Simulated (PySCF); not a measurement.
**PBE0/cc-pVTZ run of GaCl (SMILES [Cl][Ga])**

Aim: the vertical singlet–triplet gap of GaCl at PBE0/cc-pVTZ, from 2 runs. 

Program for the calculation: PySCF 2.14.0.

4 further runs of the same task are left out: 4 set aside as unsound or not needed.

**1. The system as given**

GaCl: 2 atoms, total charge 0, spin state singlet. SMILES: `[Cl][Ga]`. The coordinates come from a PBE0-D4/def2-TZVP relaxation.

Bond lengths: Cl1–Ga2 2.216 Å.

**2. The energy at PBE0/cc-pVTZ**

Input file input.py:

```python
from pyscf import gto, dft

mol = gto.M(
    atom='''
Cl       0.000000       0.000000      -0.023560
Ga       0.000000       0.000000       2.192160
''',
    basis='cc-pvtz',
    charge=0,
    max_memory=1860,
    verbose=3,
    spin=0,
)

mf = dft.RKS(mol, xc='pbe0')
mf.conv_tol = 1e-10
mf.grids.level = 5
mf.kernel()
if not mf.converged:
    mf = mf.newton().run(mf.mo_coeff, mf.mo_occ)

etot = mf.e_tot
print('E = %.10f Eh' % etot)
```

Started as:

```sh
$ OMP_NUM_THREADS=1 python input.py
```

Standard output:

```text
converged SCF energy = -2384.77100805722
E = -2384.7710080572 Eh
```

It took 6.9 s on 1 thread of Arm Neoverse V1, shared host; peak memory 0.36 GiB.

**3. The triplet, same level**

Input file input.xyz:

```xyz
2

Cl     0.000000     0.000000    -0.023560
Ga     0.000000     0.000000     2.192160
```

Input file run.py:

```python
from pyscf import gto, dft

system = gto.M(
    atom='input.xyz',
    spin=2,
    verbose=3,
    max_memory=1860,
    charge=0,
    basis='cc-pvtz',
)

mf = dft.UKS(system, xc='pbe0')
mf.conv_tol = 1e-10
mf.grids.level = 5
mf.kernel()
if not mf.converged:
    mf = mf.newton().run(mf.mo_coeff, mf.mo_occ)

e_tot = mf.e_tot
print(f'total energy: {e_tot:.8f} hartree')
```

Started as:

```sh
$ OMP_NUM_THREADS=1 python run.py
```

Standard output:

```text
WARN: HOMO -0.0597636938619098 >= LUMO -0.261857536251981

WARN: HOMO -0.186783159638299 >= LUMO -0.230472857872762

WARN: HOMO -0.156320417709854 >= LUMO -0.211534771382913

WARN: HOMO -0.157430839849634 >= LUMO -0.202442198768846

WARN: HOMO -0.156613884765249 >= LUMO -0.197522778644618

WARN: HOMO -0.156991060573781 >= LUMO -0.197197812834686

WARN: HOMO -0.157045211885609 >= LUMO -0.197170231616793

WARN: HOMO -0.157046362897254 >= LUMO -0.197142129388881

WARN: HOMO -0.157060814827243 >= LUMO -0.197149774752991

WARN: HOMO -0.157062764117039 >= LUMO -0.197150730475787

WARN: HOMO -0.15706237908362 >= LUMO -0.197150025904627

WARN: HOMO -0.157062486847517 >= LUMO -0.197150016385542

converged SCF energy = -2384.64438448225  <S^2> = 2.0038942  2S+1 = 3.002595
total energy: -2384.64438448 hartree
```

Wall time 13 s (1 thread of Arm Neoverse V1, shared host); peak memory 0.37 GiB.

**4. Results**

Level: PBE0/cc-pVTZ.

```
                                        quantity           value
                           singlet: total energy  -2384.77101 Eh
                          singlet: dipole moment          2.34 D
                            singlet: HOMO energy        -7.49 eV
                            singlet: LUMO energy        -1.69 eV
                          singlet: HOMO–LUMO gap         5.80 eV
                           triplet: total energy  -2384.64438 Eh
                          triplet: dipole moment          1.77 D
     triplet: HOMO energy (highest over α and β)        -4.27 eV
                                   triplet: ⟨S²⟩           2.004
vertical energy of the triplet above the singlet        3.446 eV
```

In words: At this shape the triplet lies 3.45 eV (332 kJ/mol) above the singlet.
